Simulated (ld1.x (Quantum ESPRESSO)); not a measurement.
# A TM potential for Hf, from input to tests, part 2 of 2

Do these settings give a usable potential? It is generated, then checked for transferability, scattering, ghosts and hardness.

ld1.x (Quantum ESPRESSO) 7.5; PBE, scalar-relativistic. The steps go on from the part before.

## (3) Transferability test

Input file Hf.test.in:

```
 &input
   title='Hf', zed=72., rel=1, dft='PBE', iswitch=2,
   config='[Xe] 4f14 5d3 6s1 6p0'
 /
 &test
   file_pseudo='Hf.UPF', nconf=8,
   configts(1)='5s2 5p6 5d3 6s1 6p0',
   configts(2)='5s2 5p6 5d2 6s2 6p0',
   configts(3)='5s2 5p6 5d2 6s1 6p0',
   configts(4)='5s2 5p6 5d2 6s0 6p0',
   configts(5)='5s1 5p6 5d2 6s2 6p0',
   configts(6)='5s2 5p6 5d2 6s0 6p1',
   configts(7)='5s2 5p6 5d2 6s0 6p2',
   configts(8)='5s2 5p6 5d2 6s1 6p1'
 /
```

Command:

```
$ ld1.x < Hf.test.in > Hf.test.out
```

Hf.test.out, the pseudopotential blocks, each with the warnings that came before it:

```text
     ---------------------- Testing the pseudopotential ----------------------

     Hf
     scalar relativistic calculation

     atomic number is 72.00   valence charge is 12.00
     dft =PBE   lsd =0 sic =0 latt =0  beta=0.20 tr2=1.0E-14
     mesh =1271 r(mesh) =  99.31870 xmin = -7.00 dx = 0.01250

     n l     nl             e AE (Ry)        e PS (Ry)    De AE-PS (Ry)
     1 0     5S   1( 2.00)       -4.82357       -4.83023        0.00665  !
     2 1     5P   1( 6.00)       -2.52082       -2.52661        0.00579  !
     3 2     5D   1( 3.00)       -0.14602       -0.14901        0.00298
     2 0     6S   1( 1.00)       -0.34816       -0.48206        0.13390  !
     3 1     6P   1( 0.00)       -0.09394       -0.09632        0.00238

     eps = 4.9E-15  iter = 19

     Etot =  -30156.252406 Ry,  -15078.126203 Ha, -410296.715970 eV
     Etotps =   -99.982475 Ry,     -49.991238 Ha,   -1360.330874 eV

     Ekin =      29.685355 Ry,      14.842677 Ha,     403.889825 eV
     Encl =    -195.617131 Ry,     -97.808565 Ha,   -2661.506653 eV
     Ehrt =      77.749197 Ry,      38.874598 Ha,    1057.831709 eV
     Ecxc =     -11.765713 Ry,      -5.882857 Ha,    -160.080682 eV
     Epseu=      -0.034182 Ry,      -0.017091 Ha,      -0.465074 eV

     ---------------------- End of pseudopotential test ----------------------

     Warning: n=1, l=0 expected 0 nodes, found 1
     ---------------------- Testing the pseudopotential ----------------------

     Hf
     scalar relativistic calculation

     atomic number is 72.00   valence charge is 12.00
     dft =PBE   lsd =0 sic =0 latt =0  beta=0.20 tr2=1.0E-14
     mesh =1271 r(mesh) =  99.31870 xmin = -7.00 dx = 0.01250

     n l     nl             e AE (Ry)        e PS (Ry)    De AE-PS (Ry)
     1 0     5S   1( 2.00)       -4.92555       -4.85678       -0.06877  !
     2 1     5P   1( 6.00)       -2.61460       -2.55664       -0.05796  !
     3 2     5D   1( 2.00)       -0.19761       -0.16555       -0.03207  !
     2 0     6S   1( 2.00)       -0.37544       -0.49146        0.11602  !
     3 1     6P   1( 0.00)       -0.10262       -0.09378       -0.00884  !

     eps = 1.2E-15  iter = 19

     Etot =  -30156.442974 Ry,  -15078.221487 Ha, -410299.308784 eV
     Etotps =  -100.312146 Ry,     -50.156073 Ha,   -1364.816270 eV
     dEtot_ae =      -0.190568 Ry
     dEtot_ps =      -0.329671 Ry,   Delta E=       0.139102 Ry

     Ekin =      29.030945 Ry,      14.515473 Ha,     394.986135 eV
     Encl =    -194.940457 Ry,     -97.470229 Ha,   -2652.300041 eV
     Ehrt =      77.440782 Ry,      38.720391 Ha,    1053.635514 eV
     Ecxc =     -11.687242 Ry,      -5.843621 Ha,    -159.013025 eV
     Epseu=      -0.156174 Ry,      -0.078087 Ha,      -2.124853 eV

     ---------------------- End of pseudopotential test ----------------------

     ---------------------- Testing the pseudopotential ----------------------

     Hf
     scalar relativistic calculation

     atomic number is 72.00   valence charge is 12.00
     dft =PBE   lsd =0 sic =0 latt =0  beta=0.20 tr2=1.0E-14
     mesh =1271 r(mesh) =  99.31870 xmin = -7.00 dx = 0.01250

     n l     nl             e AE (Ry)        e PS (Ry)    De AE-PS (Ry)
     1 0     5S   1( 2.00)       -5.43473       -5.44648        0.01176  !
     2 1     5P   1( 6.00)       -3.12470       -3.13732        0.01262  !
     3 2     5D   1( 2.00)       -0.67663       -0.68633        0.00970  !
     2 0     6S   1( 1.00)       -0.80664       -0.98653        0.17989  !
     3 1     6P   1( 0.00)       -0.46737       -0.47474        0.00736  !

     eps = 2.7E-15  iter = 13

     Etot =  -30155.856735 Ry,  -15077.928367 Ha, -410291.332596 eV
     Etotps =   -99.580346 Ry,     -49.790173 Ha,   -1354.859635 eV
     dEtot_ae =       0.395671 Ry
     dEtot_ps =       0.402129 Ry,   Delta E=      -0.006458 Ry

     Ekin =      28.949773 Ry,      14.474887 Ha,     393.881732 eV
     Encl =    -188.016187 Ry,     -94.008094 Ha,   -2558.090546 eV
     Ehrt =      70.879260 Ry,      35.439630 Ha,     964.361454 eV
     Ecxc =     -11.311356 Ry,      -5.655678 Ha,    -153.898838 eV
     Epseu=      -0.081836 Ry,      -0.040918 Ha,      -1.113437 eV

     ---------------------- End of pseudopotential test ----------------------

     Warning: n=2, l=0 expected 1 nodes, found 2
     ---------------------- Testing the pseudopotential ----------------------

     Hf
     scalar relativistic calculation

     atomic number is 72.00   valence charge is 12.00
     dft =PBE   lsd =0 sic =0 latt =0  beta=0.20 tr2=1.0E-14
     mesh =1271 r(mesh) =  99.31870 xmin = -7.00 dx = 0.01250

     n l     nl             e AE (Ry)        e PS (Ry)    De AE-PS (Ry)
     1 0     5S   1( 2.00)       -6.03295       -6.16213        0.12918  !
     2 1     5P   1( 6.00)       -3.72086       -3.83548        0.11462  !
     3 2     5D   1( 2.00)       -1.22774       -1.30436        0.07662  !
     2 0     6S   1( 0.00)       -1.28626       -1.55954        0.27327  !
     3 1     6P   1( 0.00)       -0.88327       -0.92632        0.04305  !

     eps = 1.4E-15  iter = 14

     Etot =  -30154.814543 Ry,  -15077.407272 Ha, -410277.152854 eV
     Etotps =   -98.313524 Ry,     -49.156762 Ha,   -1337.623633 eV
     dEtot_ae =       1.437863 Ry
     dEtot_ps =       1.668951 Ry,   Delta E=      -0.231089 Ry

     Ekin =      28.495706 Ry,      14.247853 Ha,     387.703835 eV
     Encl =    -179.568456 Ry,     -89.784228 Ha,   -2443.153301 eV
     Ehrt =      63.600926 Ry,      31.800463 Ha,     865.334687 eV
     Ecxc =     -10.861210 Ry,      -5.430605 Ha,    -147.774284 eV
     Epseu=       0.019509 Ry,       0.009754 Ha,       0.265430 eV

     ---------------------- End of pseudopotential test ----------------------

     ---------------------- Testing the pseudopotential ----------------------

     Hf
     scalar relativistic calculation

     atomic number is 72.00   valence charge is 12.00
     dft =PBE   lsd =0 sic =0 latt =0  beta=0.20 tr2=1.0E-14
     mesh =1271 r(mesh) =  99.31870 xmin = -7.00 dx = 0.01250

     n l     nl             e AE (Ry)        e PS (Ry)    De AE-PS (Ry)
     1 0     5S   1( 1.00)       -5.85961       -5.79849       -0.06112  !
     2 1     5P   1( 6.00)       -3.49574       -3.42585       -0.06989  !
     3 2     5D   1( 2.00)       -0.89149       -0.83842       -0.05307  !
     2 0     6S   1( 2.00)       -0.90815       -1.10684        0.19870  !
     3 1     6P   1( 0.00)       -0.52384       -0.50739       -0.01645  !

     eps = 8.9E-15  iter = 21

     Etot =  -30151.071258 Ry,  -15075.535629 Ha, -410226.222867 eV
     Etotps =   -95.002690 Ry,     -47.501345 Ha,   -1292.577447 eV
     dEtot_ae =       5.181147 Ry
     dEtot_ps =       4.979785 Ry,   Delta E=       0.201362 Ry

     Ekin =      30.699239 Ry,      15.349620 Ha,     417.684428 eV
     Encl =    -182.820128 Ry,     -91.410064 Ha,   -2487.394554 eV
     Ehrt =      67.994601 Ry,      33.997301 Ha,     925.113678 eV
     Ecxc =     -10.823214 Ry,      -5.411607 Ha,    -147.257333 eV
     Epseu=      -0.053189 Ry,      -0.026594 Ha,      -0.723667 eV

     ---------------------- End of pseudopotential test ----------------------

     ---------------------- Testing the pseudopotential ----------------------

     Hf
     scalar relativistic calculation

     atomic number is 72.00   valence charge is 12.00
     dft =PBE   lsd =0 sic =0 latt =0  beta=0.20 tr2=1.0E-14
     mesh =1271 r(mesh) =  99.31870 xmin = -7.00 dx = 0.01250

     n l     nl             e AE (Ry)        e PS (Ry)    De AE-PS (Ry)
     1 0     5S   1( 2.00)       -5.54136       -5.65119        0.10983  !
     2 1     5P   1( 6.00)       -3.22982       -3.32667        0.09685  !
     3 2     5D   1( 2.00)       -0.76073       -0.82214        0.06142  !
     2 0     6S   1( 0.00)       -0.86782       -1.10086        0.23304  !
     3 1     6P   1( 1.00)       -0.51939       -0.55184        0.03245  !

     eps = 1.6E-15  iter = 17

     Etot =  -30155.512868 Ry,  -15077.756434 Ha, -410286.654047 eV
     Etotps =   -99.049994 Ry,     -49.524997 Ha,   -1347.643823 eV
     dEtot_ae =       0.739538 Ry
     dEtot_ps =       0.932481 Ry,   Delta E=      -0.192943 Ry

     Ekin =      28.886146 Ry,      14.443073 Ha,     393.016039 eV
     Encl =    -185.715544 Ry,     -92.857772 Ha,   -2526.788696 eV
     Ehrt =      68.902112 Ry,      34.451056 Ha,     937.460998 eV
     Ecxc =     -11.127313 Ry,      -5.563656 Ha,    -151.394804 eV
     Epseu=       0.004604 Ry,       0.002302 Ha,       0.062640 eV

     ---------------------- End of pseudopotential test ----------------------

     ---------------------- Testing the pseudopotential ----------------------

     Hf
     scalar relativistic calculation

     atomic number is 72.00   valence charge is 12.00
     dft =PBE   lsd =0 sic =0 latt =0  beta=0.20 tr2=1.0E-14
     mesh =1271 r(mesh) =  99.31870 xmin = -7.00 dx = 0.01250

     n l     nl             e AE (Ry)        e PS (Ry)    De AE-PS (Ry)
     1 0     5S   1( 2.00)       -5.13478       -5.22501        0.09022  !
     2 1     5P   1( 6.00)       -2.82261       -2.90052        0.07791  !
     3 2     5D   1( 2.00)       -0.36405       -0.40831        0.04426  !
     2 0     6S   1( 0.00)       -0.49686       -0.64592        0.14906  !
     3 1     6P   1( 2.00)       -0.19323       -0.21288        0.01965  !

     eps = 3.3E-15  iter = 17

     Etot =  -30155.865138 Ry,  -15077.932569 Ha, -410291.446927 eV
     Etotps =   -99.428683 Ry,     -49.714341 Ha,   -1352.796147 eV
     dEtot_ae =       0.387268 Ry
     dEtot_ps =       0.553792 Ry,   Delta E=      -0.166525 Ry

     Ekin =      29.073216 Ry,      14.536608 Ha,     395.561257 eV
     Encl =    -190.834399 Ry,     -95.417199 Ha,   -2596.434268 eV
     Ehrt =      73.724456 Ry,      36.862228 Ha,    1003.072321 eV
     Ecxc =     -11.386586 Ry,      -5.693293 Ha,    -154.922400 eV
     Epseu=      -0.005370 Ry,      -0.002685 Ha,      -0.073057 eV

     ---------------------- End of pseudopotential test ----------------------

     ---------------------- Testing the pseudopotential ----------------------

     Hf
     scalar relativistic calculation

     atomic number is 72.00   valence charge is 12.00
     dft =PBE   lsd =0 sic =0 latt =0  beta=0.20 tr2=1.0E-14
     mesh =1271 r(mesh) =  99.31870 xmin = -7.00 dx = 0.01250

     n l     nl             e AE (Ry)        e PS (Ry)    De AE-PS (Ry)
     1 0     5S   1( 2.00)       -5.03374       -5.03971        0.00597  !
     2 1     5P   1( 6.00)       -2.72246       -2.72873        0.00627  !
     3 2     5D   1( 2.00)       -0.28503       -0.28932        0.00429
     2 0     6S   1( 1.00)       -0.44109       -0.59935        0.15826  !
     3 1     6P   1( 1.00)       -0.15157       -0.15726        0.00569  !

     eps = 4.0E-15  iter = 28

     Etot =  -30156.161789 Ry,  -15078.080895 Ha, -410295.483069 eV
     Etotps =   -99.892273 Ry,     -49.946137 Ha,   -1359.103616 eV
     dEtot_ae =       0.090617 Ry
     dEtot_ps =       0.090202 Ry,   Delta E=       0.000415 Ry

     Ekin =      29.076633 Ry,      14.538317 Ha,     395.607752 eV
     Encl =    -192.899770 Ry,     -96.449885 Ha,   -2624.535079 eV
     Ehrt =      75.545344 Ry,      37.772672 Ha,    1027.846769 eV
     Ecxc =     -11.526408 Ry,      -5.763204 Ha,    -156.824772 eV
     Epseu=      -0.088072 Ry,      -0.044036 Ha,      -1.198286 eV

     ---------------------- End of pseudopotential test ----------------------
```

Energies count from the reference configuration 5s2 5p6 5d3 6s1 6p0; the error is all-electron less pseudo. A star marks tests that logged a warning. The frozen-core shift comes from a second all-electron run, not shown, with the core orbitals held at their reference shape; it is that run's ΔE less the relaxed one.

| valence configuration | charge | ΔE all-electron (eV) | error AE − PS (meV) | frozen-core shift (meV) |
| --- | --- | --- | --- | --- |
| 5s2 5p6 5d2 6s2 6p0 * | 0 | -2.593 | +1893 | -0.6 |
| 5s2 5p6 5d2 6s1 6p0 | +1 | 5.383 | -88 | +3.9 |
| 5s2 5p6 5d2 6s0 6p0 * | +2 | 19.563 | -3144 | +18 |
| 5s1 5p6 5d2 6s2 6p0 | +1 | 70.493 | +2740 | +406 |
| 5s2 5p6 5d2 6s0 6p1 | +1 | 10.062 | -2625 | +8.9 |
| 5s2 5p6 5d2 6s0 6p2 | 0 | 5.269 | -2266 | +6.7 |
| 5s2 5p6 5d2 6s1 6p1 | 0 | 1.233 | +5.6 | +2.2 |

## (4) Scattering by logarithmic derivatives

Taken from the files of the generation run. The phase is arctan(r·u′/u) with u = r·R, unwrapped, with energies in Ry. A pole is an energy at which the radial function vanishes at the test radius. The pseudo phase is shifted by a multiple of π to meet the all-electron one at the reference energy. Levels narrower than the energy grid can be missing from the poles. The last column is the largest difference on the grid between −1 and +1 Ry.

| channel | radius (bohr) | reference (Ry) | poles AE | poles PS | window around the reference with phases within 0.05 rad (Ry) | largest difference near zero (rad) |
| --- | --- | --- | --- | --- | --- | --- |
| s | 2.15 | -4.82 | -4.58 | -4.60, 3.08 | -4.9 to -2.0 | 1.453 |
| p | 2.15 | -2.52 | -1.93 | -1.94 | below 1.6 | 0.017 |
| d | 2.15 | -0.15 | 1.77 | 1.76 | the whole range | 0.012 |

Phases (rad) along the scan:

```
E (Ry)    s AE    s PS    p AE    p PS
 -7.00   1.345   1.342   1.368   1.368
 -6.48   1.320   1.316   1.355   1.355
 -5.96   1.276   1.269   1.340   1.339
 -5.44   1.141   1.127   1.320   1.319
 -4.92  -1.017  -1.051   1.292   1.291
 -4.40  -1.640  -1.646   1.249   1.247
 -3.88  -1.725  -1.734   1.169   1.166
 -3.36  -1.770  -1.784   0.951   0.945
 -2.84  -1.806  -1.828  -0.339  -0.368
 -2.32  -1.844  -1.879  -1.409  -1.413
 -1.80  -1.887  -1.947  -1.603  -1.605
 -1.28  -1.943  -2.054  -1.687  -1.689
 -0.76  -2.023  -2.258  -1.744  -1.748
 -0.24  -2.148  -2.744  -1.794  -1.800
  0.28  -2.369  -3.653  -1.848  -1.858
  0.80  -2.796  -4.219  -1.915  -1.931
  1.32  -3.461  -4.452  -2.008  -2.040
  1.84  -3.986  -4.570  -2.156  -2.226
  2.36  -4.262  -4.643  -2.429  -2.598
  2.88  -4.411  -4.695  -2.962  -3.294
  3.40  -4.502  -4.737  -3.652  -3.930
  3.92  -4.564  -4.773  -4.090  -4.249
  4.44  -4.608  -4.808  -4.310  -4.411
  4.96  -4.643  -4.846  -4.434  -4.506
```

## (5) Plane-wave convergence, by spherical Bessel functions

This step uses the generator's waves and projectors in a separate script. Basis: spherical Bessel functions vanishing at 20 bohr, q² up to the cutoff; potential fixed at the reference.

All-electron valence levels (Ry): 5s -4.8236, 6s -0.3482, 5d -0.1460, 5p -2.5208, 6p -0.0939. The lowest levels of each channel (Ry) by cutoff; the last column sums, over occupied levels, occupation times the distance from the level at 400 Ry. A positive value at high cutoff is not a bound level.

```
cutoff (Ry)     s #1     s #2     d #1     p #1     p #2    f #1  Σ f·Δε (mRy)
          8  -4.7387  -0.4172  -0.0397  -2.1660  -0.0737  0.0964        2709.6
         12  -4.7458  -0.4575  -0.0977  -2.4383  -0.0899  0.0964         847.6
         18  -4.7909  -0.4618  -0.1381  -2.4896  -0.0949  0.0964         323.8
         25  -4.8176  -0.4661  -0.1465  -2.4957  -0.0950  0.0964         204.4
         35  -4.8230  -0.4769  -0.1478  -2.5161  -0.0958  0.0964          56.8
         45  -4.8245  -0.4799  -0.1478  -2.5221  -0.0961  0.0964          14.4
         50  -4.8258  -0.4800  -0.1478  -2.5225  -0.0962  0.0964           9.9
         55  -4.8263  -0.4800  -0.1479  -2.5225  -0.0962  0.0964           8.7
         70  -4.8266  -0.4809  -0.1479  -2.5229  -0.0962  0.0964           4.4
         90  -4.8266  -0.4813  -0.1479  -2.5235  -0.0962  0.0964           0.4
        110  -4.8267  -0.4813  -0.1479  -2.5236  -0.0962  0.0964           0.2
        400  -4.8267  -0.4814  -0.1479  -2.5236  -0.0962  0.0964           0.0
```

The sum stays within 10 mRy from 50 Ry and within 1 mRy from 90 Ry. The sum leaves out empty levels, which can need more. Ghost test: no level below the all-electron spectrum of its channel (s, d, p, f tested).

## (6) Results

This closing draws on all 2 parts.

| quantity | value |
| --- | --- |
| cutoffs for 10 and 1 mRy, occupied levels | 50 Ry and 90 Ry |
| bound ghosts | none found |
| largest miss of a reference level | 1822 meV (6s) |
| largest test error (AE − PS) | -3144 meV, for 5s2 5p6 5d2 6s0 6p0 (one of 2 tests with a warning) |
| largest phase difference near zero energy, channels read | 1.453 rad |

In words: Already in the reference configuration the 6s level is off by 1822 meV; it has no partial wave or projector of its own. By total energies transferability is poor: the largest error is 3144 meV on 19.6 eV, for 5s2 5p6 5d2 6s0 6p0. Freezing the core alone would shift it much less, so the error comes from the pseudisation. It counts as of middling hardness, with 50 Ry needed at the looser tolerance. No bound ghost shows below the valence levels. Of the channels read, s scatters worst near zero energy, by up to 1.45 rad. 

Run time: the run behind this took 4.5 s of wall time on one thread (processor not recorded).
